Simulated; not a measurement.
# BeZn2S2O: one candidate of a structure search

Where does this trial cell of BeZn2S2O go when cell and atoms are let free?

Program: an electronic-structure code. Level of theory: DFT PBE, scalar-relativistic, plane waves, PAW. These are calculated values, not measurements.

### 1 Starting point

It takes space group I4/mmm (No. 139, tetragonal). Conventional cell: a = 3.919 Å, b = 3.919 Å, c = 10.843 Å, α = 90.00°, β = 90.00°, γ = 90.00°. Around Be (site symmetry 4/mmm) lie 4 O at 2.77 Å and 8 Zn at 3.15 Å. Zn (site symmetry 4mm) is surrounded by 1 O at 1.49 Å. S (site symmetry -4m2) has 4 Zn at 2.31 Å as nearest neighbours. O (site symmetry 4/mmm) has 2 Zn at 1.49 Å as nearest neighbours.

Structure file:

```cif
data_structure
_symmetry_space_group_name_H-M 'I4/mmm'
_symmetry_Int_Tables_number 139
_cell_length_a 3.9187
_cell_length_b 3.9187
_cell_length_c 10.8429
_cell_angle_alpha 90.000
_cell_angle_beta 90.000
_cell_angle_gamma 90.000
_cell_volume 166.50
loop_
_atom_site_label
_atom_site_type_symbol
_atom_site_symmetry_multiplicity
_atom_site_Wyckoff_symbol
_atom_site_fract_x
_atom_site_fract_y
_atom_site_fract_z
_atom_site_occupancy
Be1 Be 2 a 0.00000 0.00000 0.00000 1
Zn1 Zn 4 e 0.00000 0.00000 0.36218 1
S1 S 4 d 0.00000 0.50000 0.25000 1
O1 O 2 b 0.50000 0.50000 0.00000 1
```

A structure generator made this guess: species swapped into a database cell of LaB2Pt2C (I4/mmm, No. 139), with Be on the La sites, Zn on the B sites, S on the Pt sites and O on the C sites. Lengths come from tabulated atomic sizes and are only a guess.

### 2 Probe: one point on a coarse mesh

File input.yaml:

```yaml
crystal:
  lattice:
    - [-1.95934734, 1.95934734, 5.4214258]
    - [1.95934734, -1.95934734, 5.4214258]
    - [1.95934734, 1.95934734, -5.4214258]
  atoms:
    - { symbol: Be, position: [0.0, 0.0, 0.0] }
    - { symbol: Zn, position: [0.362185, 0.362185, 0.0] }
    - { symbol: Zn, position: [0.637815, 0.637815, 0.0] }
    - { symbol: S, position: [0.75, 0.25, 0.5] }
    - { symbol: S, position: [0.25, 0.75, 0.5] }
    - { symbol: O, position: [0.5, 0.5, 0.0] }
basis:
  ecutwfc: 420
kpoints:
  mp_grid: { grid: [6, 6, 6] }
hamiltonian:
  xc: pbe
scf:
  occupations: { method: gaussian, width: 0.1 }
  lower_state_search: "off"
output:
  forces: true
  stress: true
  eigenvalues: true
```

Started as:

```console
$ dft run input.yaml --threads 1 --pin off --max-ram 2560MiB --backend cpu --events-out ev --progress --plain --runs-dir out
```

Log (excerpt; [...] marks lines left out):

```text
Warning: RAYON_NUM_THREADS=1 ignored (pool sized by the plan → 1); use --threads N
[...]
Pseudopotentials: kind: paw
Pseudopotential: Be, paw, valence charge 2, recommended cutoff 420 eV (normal), Be.paw
Pseudopotential: Zn, paw, valence charge 12, recommended cutoff 420 eV (normal), Zn.paw
Pseudopotential: S, paw, valence charge 6, recommended cutoff 420 eV (normal), S.paw
Pseudopotential: O, paw, valence charge 6, recommended cutoff 420 eV (normal), O.paw
Functional definition: PBE
[...]
Crystal: 6 atoms, lattice volume = 83.252 Å³
Basis set: ecut = 420 eV, 1647 PW (Γ), FFT grids on a1+a3, a2+a3, a3, exchange–correlation on 54×54×90 points (8 copies of the dense FFT grid, shifted against one another)
[...]
SCF converged after 8 iterations
Free energy (F): -9093.805117 eV
[...]
E sigma→0 (E₀):  -9093.801997 eV
Entropy (-TS):   -0.006240 eV (-1.040 meV/atom)
Fermi energy:    8.873779 eV
[...]
--- Forces (eV/Å), atoms counted from 1 ---
  atom   1  Be     0.00000000     0.00000000     0.00000000
  atom   2  Zn    -0.00000000    -0.00000000   -13.38659791
  atom   3  Zn     0.00000000     0.00000000    13.38659791
  atom   4  S      0.00000000    -0.00000000     0.00000000
  atom   5  S     -0.00000000    -0.00000000     0.00000000
  atom   6  O     -0.00000000     0.00000000    -0.00000000
[...]
--- Stress (GPa, compression-positive) ---
       22.834644       0.000000       0.000000
        0.000000      22.834644       0.000000
        0.000000       0.000000     103.382869
  P = ⅓ Tr σ = 49.6841 GPa (496.841 kbar)
--- Band table (eV; the first three rows and the last of 30) ---
[... band rows left out ...]
[...]
```

Wall time 6 s (1 thread of Intel Xeon at 2.70GHz, shared host); peak memory 0.4 GiB.

The probe gives pressure 49.7 GPa, largest force 13.39 eV/Å, gap on this mesh none (metal). A guess like this is first relaxed loosely on the coarse mesh.

### 3 Spin check on a coarse mesh

Changes to input.yaml since step 2:

```diff
@@ -11,3 +11,3 @@
     - { symbol: S, position: [0.25, 0.75, 0.5] }
-    - { symbol: O, position: [0.5, 0.5, 0.0] }
+    - { symbol: O, position: [0.5, 0.5, 0.0], spin: 1.0 }
 basis:
@@ -25 +25,4 @@
   eigenvalues: true
+  populations: true
+magnetization:
+  spin_polarized: true
```

Started as:

```console
$ dft run input.yaml --threads 1 --pin off --max-ram 2560MiB --backend cpu --events-out ev --progress --plain --runs-dir out
```

Log (excerpt; [...] marks lines left out):

```text
[...]
SCF converged after 17 iterations
Magnetization: -0.0000 μB (22.0000 up, 22.0000 down)
Absolute magnetization: 0.0000 μB (∫|ρ↑−ρ↓|, with the PAW one-centre terms)
Spin contamination: 0.0000 ħ² per cell (⟨S²⟩ above its minimum at these occupations)
[...]
        0.000000      -0.000000     103.382383
  P = ⅓ Tr σ = 49.6838 GPa (496.838 kbar)
--- Band table (eV; the first three rows and the last of 60) ---
[... band rows left out ...]
[...]
--- Löwdin populations: 6 sites ---
  site symbol       q [e]    m [muB]
     0     Be      1.4584    -0.0000
     1     Zn     10.5270     0.0000
     2     Zn     10.5270     0.0000
     3      S      6.7250     0.0000
     4      S      6.7250     0.0000
     5      O      7.3221    -0.0000
  spilling = 0.016263 (of n_electrons = 44.000000)
```

It took 27 s on 1 thread of Intel Xeon at 2.70GHz, shared host; peak memory 0.46 GiB.

By site:

```tsv
atom	Löwdin electrons
Be1	1.46
Zn2	10.53
Zn3	10.53
S4	6.72
S5	6.72
O6	7.32
```

The Löwdin counts miss 0.72 of the 44 electrons, which the atomic orbitals do not span, so they are no charges.

The same cell is solved with trial moments on O. The largest site moment that stays is 0.00 μB and the cell's total 0.00 μB. The workflow keeps spin only above 0.25 μB on a site, so the next run goes without spin.

[end of part 1 of 3]
